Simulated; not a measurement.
# CrPtC4N4: one candidate of a structure search, part 4 of 4

Aim: relax a trial structure of CrPtC4N4 and see where it ends.

DFT PBE, scalar-relativistic, plane waves, PAW.

## (7) Relaxation repeated from the relaxed cell

Input file input.yaml:

```yaml
crystal:
  lattice:
    - [7.3095416725, 0.0, 0.0]
    - [0.0, 7.3095416725, 0.0]
    - [0.0, 0.0, 4.0708001007]
  atoms:
    - { symbol: Cr, position: [0.0, 0.0, 0.0], spin: 3.08 }
    - { symbol: Pt, position: [0.5, 0.5, 0.0] }
    - { symbol: C, position: [0.1983181661, 0.8016818339, 0.0] }
    - { symbol: C, position: [0.8016818339, 0.1983181661, 0.0] }
    - { symbol: C, position: [0.1983181661, 0.1983181661, 0.0] }
    - { symbol: C, position: [0.8016818339, 0.8016818339, 0.0] }
    - { symbol: "N", position: [0.3112443929, 0.6887556071, 0.0] }
    - { symbol: "N", position: [0.6887556071, 0.3112443929, 0.0] }
    - { symbol: "N", position: [0.3112443929, 0.3112443929, 0.0] }
    - { symbol: "N", position: [0.6887556071, 0.6887556071, 0.0] }
basis:
  ecutwfc: 420
kpoints:
  mp_grid: { grid: [4, 4, 8] }
hamiltonian:
  xc: pbe
scf:
  occupations: { method: gaussian, width: 0.02 }
output:
  forces: true
  stress: true
  eigenvalues: true
  populations: true
  write_density: true
  write_potential: true
  elf: true
  volumetric_format: npy
magnetization:
  spin_polarized: true
relax:
  adjacent_minimum: "off"
  f_tol: 0.01
  max_steps: 80
  cell: { stress_tol: 0.05 }
```

Started as:

```bash
$ dft run input.yaml --threads 1 --pin off --max-ram 2560MiB --backend cpu --events-out ev --progress --plain --runs-dir out
```

What it wrote:

```text
Warning: RAYON_NUM_THREADS=1 ignored (pool sized by the plan → 1); use --threads N
[... 11 set-up lines as earlier in the session ...]
Crystal: 10 atoms, lattice volume = 217.500 Å³
Basis set: ecut = 420 eV, 4245 PW (Γ), exchange–correlation on 100×100×60 points (8 copies of the dense FFT grid, shifted against one another)
Bands: 46, of which v1, the nominal top of the filled ones, is band 34 counted from 1 (33 counted from 0)
[... 1 set-up line as earlier in the session ...]
Space group: P4/mmm (ITA 123), of the structure as read, at distance tolerance 6.0e-5 Å
Magnetic group: BNS 123.339 (UNI 999), of the structure as read, at distance tolerance 6.0e-5 Å
k-points: 30 of 128
[... 9 set-up lines as earlier in the session ...]
Initial density: superposition of atomic densities (chi_scale 0.1, normalization cell, long waves kept (reshape's long-wave potential 0.80 eV rms))
Starting moments: Σ|m| = 3.08 μB on 1 of 10 sites
[... 2 set-up lines as earlier in the session ...]
SCF iter   1: F=—  HF=-18455.219727 eV  |F-HF|=—  |Δ(HF+E_count)|=         —  Δρ=1.08e-1 (↑9.90e-2 ↓1.08e-1)  dr2=2.99e2  dr2_m=1.12e-1  M=2.094 μB ∫|m|=2.874 μB  β_m=0.30  ethr=3.10e-3  ⟨swp⟩=6.1  Hψ=11038  notcnv=0  defer=14
Mixer restart at iter 1: flushing history
preconditioner: auto → none  [metal: Δε(μ)=0.008 eV  Ē_g=8.387 eV  σ=0.020 eV  W_gap=0.22  n_scr=38 (ndim 8)  ℏωp=16.7 eV  f_vac=0.253  D(μ)=16.07/eV (n_scr^D=192)  sad-step TF]
SCF iter   2: F=—  HF=-18439.642332 eV  |F-HF|=—  |Δ(HF+E_count)|=    1.56e1  Δρ=4.19e-2 (↑3.91e-2 ↓4.19e-2)  dr2=1.29e1  dr2_m=5.59e-1  M=4.000 μB ∫|m|=4.123 μB  β_m=0.30  ethr=3.10e-3  ⟨swp⟩=3.8  Hψ=6677  notcnv=0  defer=301
preconditioner: auto → Resta (q_TF=auto, 2.248 Å⁻¹)  ε∞=4.0  [insulator: Δε(μ)=0.171 eV  Ē_g=10.407 eV  σ=0.020 eV  W_gap=1.00  n_scr=38 (ndim 8)  ℏωp=18.2 eV  f_vac=0.264  D(μ)=0.00/eV (n_scr^D=0)  ε∞_Penn≈4.0]
spin=Collinear: Resta preconditioning applied to the charge; magnetization (m = ρ↑ − ρ↓) channel mixes plain (no charge-response kernel on spin).
SCF iter   3: F=—  HF=-18437.532168 eV  |F-HF|=—  |Δ(HF+E_count)|=    2.11e0  Δρ=2.79e-2 (↑2.68e-2 ↓2.79e-2)  dr2=4.41e0  dr2_m=3.46e-1  M=4.000 μB ∫|m|=4.181 μB  β_m=0.51  ethr=3.10e-3  ⟨swp⟩=2.6  Hψ=5120  notcnv=0  defer=364
SCF iter   4: F=—  HF=-18436.699983 eV  |F-HF|=—  |Δ(HF+E_count)|=   8.32e-1  Δρ=1.16e-2 (↑8.74e-3 ↓1.16e-2)  dr2=1.11e0  dr2_m=3.92e-2  M=4.000 μB ∫|m|=4.315 μB  β_m=0.47  ethr=3.10e-3  ⟨swp⟩=2.6  Hψ=5301  notcnv=0  defer=369
SCF iter   5: F=—  HF=-18436.622462 eV  |F-HF|=—  |Δ(HF+E_count)|=   7.75e-2  Δρ=3.42e-3 (↑2.83e-3 ↓3.42e-3)  dr2=6.92e-2  dr2_m=4.20e-3  M=4.000 μB ∫|m|=4.355 μB  β_m=0.72  ethr=1.63e-3  ⟨swp⟩=2.5  Hψ=4005  notcnv=0  defer=354
SCF iter   6: F=—  HF=-18436.662736 eV  |F-HF|=—  |Δ(HF+E_count)|=         —  Δρ=1.53e-3 (↑1.53e-3 ↓1.07e-3)  dr2=1.24e-2  dr2_m=1.94e-3  M=4.000 μB ∫|m|=4.401 μB  β_m=0.72  ethr=1.02e-4  ⟨swp⟩=2.0  Hψ=4893  notcnv=0  defer=361
Mixer restart at iter 6: flushing history
SCF iter   7: F=—  HF=-18436.664189 eV  |F-HF|=—  |Δ(HF+E_count)|=   1.45e-3  Δρ=7.20e-4 (↑6.36e-4 ↓7.20e-4)  dr2=5.95e-3  dr2_m=6.08e-5  M=4.000 μB ∫|m|=4.409 μB  β_m=0.69  ethr=1.83e-5  ⟨swp⟩=2.2  Hψ=4793  notcnv=0  defer=361
SCF iter   8: F=—  HF=-18436.664769 eV  |F-HF|=—  |Δ(HF+E_count)|=   5.80e-4  Δρ=5.53e-4 (↑5.53e-4 ↓2.80e-4)  dr2=2.04e-3  dr2_m=1.36e-4  M=4.000 μB ∫|m|=4.416 μB  β_m=0.74  ethr=8.75e-6  ⟨swp⟩=2.0  Hψ=4476  notcnv=0  defer=361
[... 4 lines left out ...]
SCF iter  13: F=—  HF=-18436.665156 eV  |F-HF|=—  |Δ(HF+E_count)|=   2.65e-6  Δρ=4.53e-6 (↑4.53e-6 ↓3.55e-6)  dr2=2.54e-7  dr2_m=4.93e-9  M=4.000 μB ∫|m|=4.425 μB  β_m=0.86  ethr=4.93e-9  ⟨swp⟩=2.0  Hψ=3823  notcnv=0  defer=361
SCF iter  14: F=-18436.665155 eV  HF=-18436.665155 eV  |F-HF|=7.74e-8  |Δ(HF+E_count)|=   4.63e-7  Δρ=4.16e-6 (↑4.16e-6 ↓1.72e-6)  dr2=8.19e-8  dr2_m=4.38e-9  M=4.000 μB ∫|m|=4.425 μB  ethr=1.47e-10  ⟨swp⟩=14.0  Hψ=21151  notcnv=0
SCF 1 converged in 14 iterations: F = -18436.665155 eV  dr2 = 8.19e-8
relax step   1: F+E_penalty+E_count = -18436.66515531 eV  Δ(F+E_penalty+E_count) = +0.000e0 eV  max|allowed force component| = 4.320e-4 eV/Å  Δτ_max = 0.0000 Å  P = +0.007 GPa  Ω = 217.500 Å³  (14 SCF iters, dr2 threshold 1.00e-7 eV, accepted)
Initial density: handed on by an earlier stage of this run
Starting moments: Σ|m| = 3.08 μB on 1 of 10 sites; this step starts from the density that it was given
Initial wavefunctions: pseudopotential atomic-orbital guess (no wavefunctions were taken with the density)
iter 1 solved again at ethr=9.40e-8 eV; its pass at ethr=3.10e-3 eV (dr2=6.39e-5 eV) is discarded
SCF iter   1: F=—  HF=-18436.665386 eV  |F-HF|=—  |Δ(HF+E_count)|=         —  Δρ=3.08e-6 (↑3.08e-6 ↓1.42e-6)  dr2=3.95e-8  dr2_m=2.75e-9  M=4.000 μB ∫|m|=4.425 μB  β_m=0.65  ethr=9.40e-8  ⟨swp⟩=3.6  Hψ=18536  notcnv=0
preconditioner: auto → Resta (q_TF=auto, 2.248 Å⁻¹)  ε∞=3.9  [insulator: Δε(μ)=1.097 eV  Ē_g=10.622 eV  σ=0.020 eV  W_gap=1.00  n_scr=38 (ndim 8)  ℏωp=18.2 eV  f_vac=0.343  D(μ)=0.00/eV (n_scr^D=0)  ε∞_Penn≈3.9]
spin=Collinear: Resta preconditioning applied to the charge; magnetization (m = ρ↑ − ρ↓) channel mixes plain (no charge-response kernel on spin).
SCF iter   2: F=—  HF=-18436.665155 eV  |F-HF|=—  |Δ(HF+E_count)|=   2.30e-4  Δρ=1.81e-6 (↑1.81e-6 ↓6.78e-7)  dr2=1.28e-8  dr2_m=1.45e-9  M=4.000 μB ∫|m|=4.425 μB  β_m=0.42  ethr=5.81e-11  ⟨swp⟩=3.0  Hψ=5869  notcnv=0
SCF iter   3: F=—  HF=-18436.665155 eV  |F-HF|=—  |Δ(HF+E_count)|=   2.03e-9  Δρ=6.34e-7 (↑6.34e-7 ↓5.69e-7)  dr2=6.44e-9  dr2_m=1.60e-10  M=4.000 μB ∫|m|=4.425 μB  β_m=0.71  ethr=1.88e-11  ⟨swp⟩=2.0  Hψ=3838  notcnv=0
SCF iter   4: F=—  HF=-18436.665155 eV  |F-HF|=—  |Δ(HF+E_count)|=   1.68e-9  Δρ=3.70e-7 (↑3.70e-7 ↓3.64e-7)  dr2=1.06e-9  dr2_m=2.68e-11  M=4.000 μB ∫|m|=4.425 μB  β_m=0.61  ethr=9.48e-12  ⟨swp⟩=2.0  Hψ=4073  notcnv=0
SCF iter   5: F=—  HF=-18436.665155 eV  |F-HF|=—  |Δ(HF+E_count)|=  2.07e-10  Δρ=1.95e-7 (↑1.95e-7 ↓1.63e-7)  dr2=2.17e-10  dr2_m=1.47e-11  M=4.000 μB ∫|m|=4.425 μB  β_m=0.74  ethr=1.55e-12  ⟨swp⟩=2.2  Hψ=3790  notcnv=0
SCF iter   6: F=—  HF=-18436.665155 eV  |F-HF|=—  |Δ(HF+E_count)|=  3.27e-11  Δρ=1.25e-7 (↑1.25e-7 ↓1.17e-7)  dr2=1.12e-10  dr2_m=4.07e-12  M=4.000 μB ∫|m|=4.425 μB  β_m=0.85  ethr=1.00e-12  ⟨swp⟩=1.2  Hψ=2775  notcnv=0
SCF iter   7: F=-18436.665155 eV  HF=-18436.665155 eV  |F-HF|=3.64e-12  |Δ(HF+E_count)|=  2.18e-11  Δρ=3.58e-8 (↑3.58e-8 ↓2.85e-8)  dr2=1.03e-11  dr2_m=1.27e-13  M=4.000 μB ∫|m|=4.425 μB  ethr=1.00e-12  ⟨swp⟩=5.0  Hψ=12592  notcnv=0
SCF 2 converged in 7 iterations: F = -18436.665155 eV  dr2 = 1.03e-11
relax step   2: F+E_penalty+E_count = -18436.66515537 eV  Δ(F+E_penalty+E_count) = -5.957e-8 eV  max|allowed force component| = 4.536e-4 eV/Å  Δτ_max = 0.0000 Å  P = +0.007 GPa  Ω = 217.500 Å³  stress off target by 3.99e-2 GPa  SCF on the basis re-selected at this cell (its energy is not comparable with the rows above)  (7 SCF iters)
basis re-selected at this cell: Δ(F+E_penalty+E_count) = -5.957e-8 eV, ΔP = -0.000 GPa vs the last step (what re-selecting the basis moved, of the pressure what is left beyond the Pulay correction that the steps carried, after the strain that the cell walked since its last selection, with what the two solves' SCF thresholds leave and, on support functions, any second-order correction that the steps lacked; it is no measure of the basis error at this ecutwfc). This SCF's stress stands 3.99e-2 GPa from its target on what of the cell is left free (relax.cell.stress_tol is 5.00e-2 GPa) and its largest allowed force component is 4.54e-4 eV/Å (relax.f_tol is 1.00e-2 eV/Å): within both
WARN: The input density's exchange-correlation potential varies sharply where the density is thin. Do not read a vacuum level from v_tot or v_xc, or from such a field of the output density. On a cell that repeats whose density bears no net charge and no dipole along the vacuum's axis use v_es (v_loc + v_h of the components); under efield.dipole_correction with no amplitude use v_es + v_field, which holds any external_charges[].barrier, or the levels of the report's work_function block, which leave it out; under a non-zero efield.amplitude the vacuum is tilted and has no level; on a cell that repeats and bears such a dipole with no correction it is tilted too, and efield.dipole_correction with no amplitude gives each side of its ramp a level where efield: is served; in a cell that repeats whose density bears a net charge (total_charge, or a fill off its count) it is curved and has none; of a slab under crystal.periodic whose density bears no net charge use v_es, which has a level on each side, short of where the two are joined; of another it falls or rises all the way out and has none; of a slab beside external_charges read slab_vacuum_level instead, which it has where they leave it neutral. The grid or the basis barely resolves most such structure, and the values can differ between equally converged runs; as a rule a tighter scf.convergence.dr2_threshold does not remove it. Where the density itself ripples (under the LDA too) a higher basis.ecutwfc lessens it. The files hold the spikes' plane waves up to the density's cutoff. Files: v_tot and the like, and their columns of v_z.tsv (output.write_potential); v_xc and the like, and their columns of v_comp_z.tsv (output.write_potential_components); where files of the output density stand in their place, no point of their own thin density is over the threshold below, and this is of outcome.potential() and, of a run that writes arrays (npy), the arrays of these names. Measured: with its Gaussian average of σ = 0.25 Å subtracted twice, the exchange-correlation potential is over 0.1 eV at 530 of the grid points where the equally averaged density (valence and model cores) is under 1e-3 e/Å³, and 1.57 eV at the most among them, at an averaged density of 5.6e-4 e/Å³. See output.write_potential in the manual, Limitations
SCF converged after 7 iterations
Magnetization: 4.0000 μB (36.0000 up, 32.0000 down)
Absolute magnetization: 4.4256 μB (∫|ρ↑−ρ↓|, with the PAW one-centre terms)
Spin contamination: 0.0209 ħ² per cell (⟨S²⟩ above its minimum at these occupations)
Per-site moments (μB) at R_I (Å): [(2.8021879704022794, 0.8456518335877167), (0.04075807488505636, 0.8048759646334668), (-0.02042646753773544, 0.48153062642485944), (-0.020426467537735443, 0.48153062642485944), (-0.020426467537735544, 0.4815306264248596), (-0.02042646753773549, 0.48153062642485933), (0.033375114843823286, 0.48153062642485944), (0.033375114843823314, 0.48153062642485944), (0.033375114843823495, 0.4815306264248596), (0.033375114843823384, 0.48153062642485933)]
Free energy (F): -18436.665155 eV
Harris-Foulkes:  -18436.665155 eV  (|F-HF|=3.64e-12)
Internal energy: -18436.665155 eV  (E = F + TS)
E sigma→0 (E₀):  -18436.665155 eV
Fermi energy:    1.934766 eV
--- Per-component energies (eV) ---
  E_band       = -1147.247340
  E_kinetic    = 1831.516806
  E_local      = -9182.649669  (includes V_loc(G=0)·N_el)
  E_nonlocal   = 582.409914
  E_hartree    = 3628.206822
  E_xc         = -817.044126
  E_vxc        = -1000.659248  (∫ρ·V_xc dr)
  E_paw        = -11557.939148  (= ΣΔE_a)
  E_vpaw       = -634.279789  (= ΣTr[D̂ρ^β])
  E_aug_tail   = 0.000959  (compensation charges beyond the density's cutoff)
  E_ewald      = -2921.166712
  E_smearing   = -0.000000  (= −TS)
  E_closure    = -0.000000  (closes the sum)
  Σ components = -18436.665155   (vs F -18436.665155, Δ=0.00e0)
--- Forces (eV/Å), atoms counted from 1 ---
  atom   1  Cr     0.00000000    -0.00000000     0.00000000
  atom   2  Pt     0.00000000    -0.00000000     0.00000000
  atom   3  C      0.00032131    -0.00032131     0.00000000
  atom   4  C     -0.00032131     0.00032131     0.00000000
  atom   5  C      0.00032131     0.00032131     0.00000000
  atom   6  C     -0.00032131    -0.00032131     0.00000000
  atom   7  N     -0.00045364     0.00045364     0.00000000
  atom   8  N      0.00045364    -0.00045364     0.00000000
  atom   9  N     -0.00045364    -0.00045364     0.00000000
  atom  10  N      0.00045364     0.00045364     0.00000000
  max |Σ_I F_I| component: 6.61e-18 eV/Å
--- Stress (GPa, compression-positive) ---
       -0.009317       0.000000       0.000000
        0.000000      -0.009317       0.000000
        0.000000       0.000000       0.039889
  P = ⅓ Tr σ = 0.0071 GPa (0.071 kbar)
--- Band table (eV; the first three rows and the last of 60) ---
  k-point 0 ↑: bands = ["-97.3327", "-70.8243", "-51.9305", "-51.9305", "-50.7949", "-42.1916", "-42.1883", "-42.1883", "-16.7669", "-16.5031", "-16.4794", "-16.4794", "-8.6016", "-8.1538", "-6.0068", "-6.0068", "-5.0275", "-4.6383", "-3.5511", "-3.2902", "-3.2902", "-2.7331", "-2.6837", "-2.6837", "-2.2729", "-2.2729", "-2.2373", "-1.7860", "-1.2854", "-0.7427", "-0.4375", "-0.4375", "0.4921", "0.9055", "1.0045", "1.0045", "3.9813", "4.4539", "5.5854", "5.8052", "5.8052", "6.0162", "6.6171", "6.8120", "7.0899", "7.0899"]
[... 3 lines left out ...]
--- Relaxed structure (1 steps of the walk, 1 accepted, 1 SCFs on fresh bases) ---
  F+E_penalty+E_count = -18436.66515537 eV   max|allowed force component| = 4.536e-4 eV/Å   (the final SCF, on the basis selected at the relaxed cell)
  cell:  # Å, volume = 217.5004 Å³
    - [7.3095416725, 0.0, 0.0]
    - [0.0, 7.3095416725, 0.0]
    - [0.0, 0.0, 4.0708001007]
  atoms:
    - { symbol: Cr, position: [0.0, 0.0, 0.0] }
    - { symbol: Pt, position: [0.5, 0.5, 0.0] }
    - { symbol: C, position: [0.1983181661, 0.8016818338999999, 0.0] }
    - { symbol: C, position: [0.8016818338999999, 0.1983181661, 0.0] }
    - { symbol: C, position: [0.1983181661, 0.1983181661, 0.0] }
    - { symbol: C, position: [0.8016818338999999, 0.8016818338999999, 0.0] }
    - { symbol: N, position: [0.3112443929, 0.6887556071, 0.0] }
    - { symbol: N, position: [0.6887556071, 0.3112443929, 0.0] }
    - { symbol: N, position: [0.3112443929, 0.3112443929, 0.0] }
    - { symbol: N, position: [0.6887556071, 0.6887556071, 0.0] }
--- Löwdin populations: 10 sites ---
  site symbol       q [e]    m [muB]
     0     Cr     13.1924     3.7840
     1     Pt     17.1704     0.0402
     2      C      4.0915    -0.0636
     3      C      4.0915    -0.0636
     4      C      4.0915    -0.0636
     5      C      4.0915    -0.0636
     6      N      5.1875     0.0998
     7      N      5.1875     0.0998
     8      N      5.1875     0.0998
     9      N      5.1875     0.0998
  spilling = 0.007663 (of n_electrons = 68.000000)
```

It took 92 s on 1 thread of Intel Xeon Platinum 8259CL at 2.50GHz (Skylake/Cascade Lake), shared host; peak memory 0.85 GiB.

Step by step:

| step | E - E(step 1) (eV/cell) | largest force component (eV/Å) | pressure (GPa) | volume (Å³) |
| --- | --- | --- | --- | --- |
| 1 | 0.0000 | 0.0004 | 0.01 | 217.50 |
| 2 | 0.0000 | 0.0005 | 0.01 | 217.50 |

Step 1 is the start. Step 2 repeats the geometry before it on a plane-wave basis chosen anew for that cell, so its energy need not be comparable with the rows above.

|  | before | after | change |
| --- | --- | --- | --- |
| a (Å) | 7.310 | 7.310 | 0.0 % |
| b (Å) | 7.310 | 7.310 | 0.0 % |
| c (Å) | 4.071 | 4.071 | 0.0 % |
| volume (Å³/atom) | 21.75 | 21.75 | 0.0 % |
| shortest distance (Å) | 1.167 | 1.167 | 0.0 % |
| space group (0.01 Å) | P4/mmm | P4/mmm | same |

The run keeps the 16 symmetry operations of the start, so it could not have lowered the symmetry.

Per atom:

```
atom  moment in the atom's sphere (μB)  Löwdin electrons
 Cr1                              2.80             13.19
 Pt2                              0.04             17.17
  C3                             -0.02              4.09
  C4                             -0.02              4.09
  C5                             -0.02              4.09
  C6                             -0.02              4.09
  N7                              0.03              5.19
  N8                              0.03              5.19
  N9                              0.03              5.19
 N10                              0.03              5.19
```

The Löwdin counts miss 0.52 of the 68 electrons, which the atomic orbitals do not span, so they are no charges.

Density in a lattice plane of the grid's cell (edges 7.31 and 7.31 Å, at 0.000 of the third edge), which holds Cr and Pt and C and N.

Values in e/Å³, 12 rows by 12 columns:
```
 3.74  0.81  0.63  0.34  0.08  0.02  0.00  0.02  0.08  0.34  0.63  0.81
 0.22  0.63  2.04  1.33  0.43  0.08  0.02  0.08  0.43  1.33  2.04  0.63
 0.09  0.34  1.33  3.24  2.46  0.44  0.09  0.44  2.46  3.24  1.33  0.34
 0.03  0.08  0.43  2.46  3.54  0.96  0.39  0.96  3.54  2.46  0.43  0.08
 0.01  0.02  0.08  0.44  0.96  1.58  5.06  1.58  0.96  0.44  0.08  0.02
 0.00  0.00  0.02  0.09  0.39  5.06 11.51  5.06  0.39  0.09  0.02  0.00
 0.01  0.02  0.08  0.44  0.96  1.58  5.06  1.58  0.96  0.44  0.08  0.02
 0.03  0.08  0.43  2.46  3.54  0.96  0.39  0.96  3.54  2.46  0.43  0.08
 0.09  0.34  1.33  3.24  2.46  0.44  0.09  0.44  2.46  3.24  1.33  0.34
 0.22  0.63  2.04  1.33  0.43  0.08  0.02  0.08  0.43  1.33  2.04  0.63
 3.74  0.81  0.63  0.34  0.08  0.02  0.00  0.02  0.08  0.34  0.63  0.81
22.80  3.74  0.22  0.09  0.03  0.01  0.00  0.01  0.03  0.09  0.22  3.74
```
Columns run along the first of these edges and rows up along the second, over one cell in 12 and 12 even steps from the bottom left corner. Atoms in the plane (fractional): Cr at (0.00, 0.00), Pt at (0.50, 0.50), C at (0.20, 0.80), C at (0.80, 0.20), C at (0.20, 0.20), C at (0.80, 0.80), N at (0.31, 0.69), N at (0.69, 0.31), N at (0.31, 0.31), N at (0.69, 0.69).

ELF in the same plane.

Values, 12 rows by 12 columns:
```
0.66 0.17 0.86 0.75 0.34 0.07 0.00 0.07 0.34 0.75 0.86 0.17
0.14 0.86 0.71 0.46 0.69 0.35 0.02 0.35 0.69 0.46 0.71 0.86
0.12 0.75 0.46 0.81 0.69 0.66 0.06 0.66 0.69 0.81 0.46 0.75
0.03 0.34 0.69 0.69 0.38 0.70 0.19 0.70 0.38 0.69 0.69 0.34
0.00 0.07 0.35 0.66 0.70 0.24 0.65 0.24 0.70 0.66 0.35 0.07
0.00 0.00 0.02 0.06 0.19 0.65 0.68 0.65 0.19 0.06 0.02 0.00
0.00 0.07 0.35 0.66 0.70 0.24 0.65 0.24 0.70 0.66 0.35 0.07
0.03 0.34 0.69 0.69 0.38 0.70 0.19 0.70 0.38 0.69 0.69 0.34
0.12 0.75 0.46 0.81 0.69 0.66 0.06 0.66 0.69 0.81 0.46 0.75
0.14 0.86 0.71 0.46 0.69 0.35 0.02 0.35 0.69 0.46 0.71 0.86
0.66 0.17 0.86 0.75 0.34 0.07 0.00 0.07 0.34 0.75 0.86 0.17
0.94 0.66 0.14 0.12 0.03 0.00 0.00 0.00 0.03 0.12 0.14 0.66
```
Columns run along the first of these edges and rows up along the second, over one cell in 12 and 12 even steps from the bottom left corner. Atoms in the plane (fractional): Cr at (0.00, 0.00), Pt at (0.50, 0.50), C at (0.20, 0.80), C at (0.80, 0.20), C at (0.20, 0.20), C at (0.80, 0.80), N at (0.31, 0.69), N at (0.69, 0.31), N at (0.31, 0.31), N at (0.69, 0.69).

Both are smooth fields of the valence electrons: close to the nuclei they are not physical.

Spin density (up less down) in a lattice plane of the grid's cell (edges 7.31 and 7.31 Å, at 0.000 of the third edge), which holds Cr and Pt and C and N.

Ten even steps from '0' (-0.06 e/Å³) to '9' (5.25 e/Å³):
```
420000000000000000000002
100000000000000000000000
000000000000000000000000
000000000000000000000000
000000000000000000000000
000000000000000000000000
000000000000000000000000
000000000000000000000000
000000000000000000000000
000000000000000000000000
000000000000000000000000
000000000000000000000000
000000000000000000000000
000000000000000000000000
000000000000000000000000
000000000000000000000000
000000000000000000000000
100000000000000000000000
420000000000000000000002
952000000000000000000025
```
Columns run along the first of these edges and rows up along the second, over one cell in 24 and 20 even steps from the bottom left corner. Atoms in the plane (fractional): Cr at (0.00, 0.00), Pt at (0.50, 0.50), C at (0.20, 0.80), C at (0.80, 0.20), C at (0.20, 0.20), C at (0.80, 0.80), N at (0.31, 0.69), N at (0.69, 0.31), N at (0.31, 0.31), N at (0.69, 0.69).

Outside the cores ELF peaks at 0.95 in the shell around C, 0.7 Å from C; 0.88 in the shell around N, 0.6 Å from N; 0.85 between the atoms, 0.6 Å from N.

## (8) Results

This closing draws on all 4 parts. Changes of volume or cell count from the first structure of part 1.

```
                                                              quantity                                                                      value
                                symmetry at the end (tolerance 0.02 Å)                                               space group P4/mmm (No. 123)
                                                     conventional cell  a = 7.310 Å, b = 7.310 Å, c = 4.071 Å, α = 90.00°, β = 90.00°, γ = 90.00°
                                                                volume                                                              21.75 Å³/atom
energy over the elements (uncorrected; H, N, O, F and Cl as molecules)                                                              +0.39 eV/atom
                                                       gap on the mesh                                                                    1.10 eV
                                                          total moment                                                               4.00 μB/cell
```

**Reading.** The space group P4/mmm (No. 123) is kept, and the volume per atom grows by 21.7 % from the first guess. The formation energy is positive, so the separate elements lie lower. No finished test with a distortion of lower symmetry is shown, so the end may be a saddle point. These runs have no spin-orbit coupling; with Pt it would split and shift bands. Layers here are held mostly by dispersion, which this level lacks, so their spacing and the stiffness across them are unreliable there. Other magnetic orders were not searched.
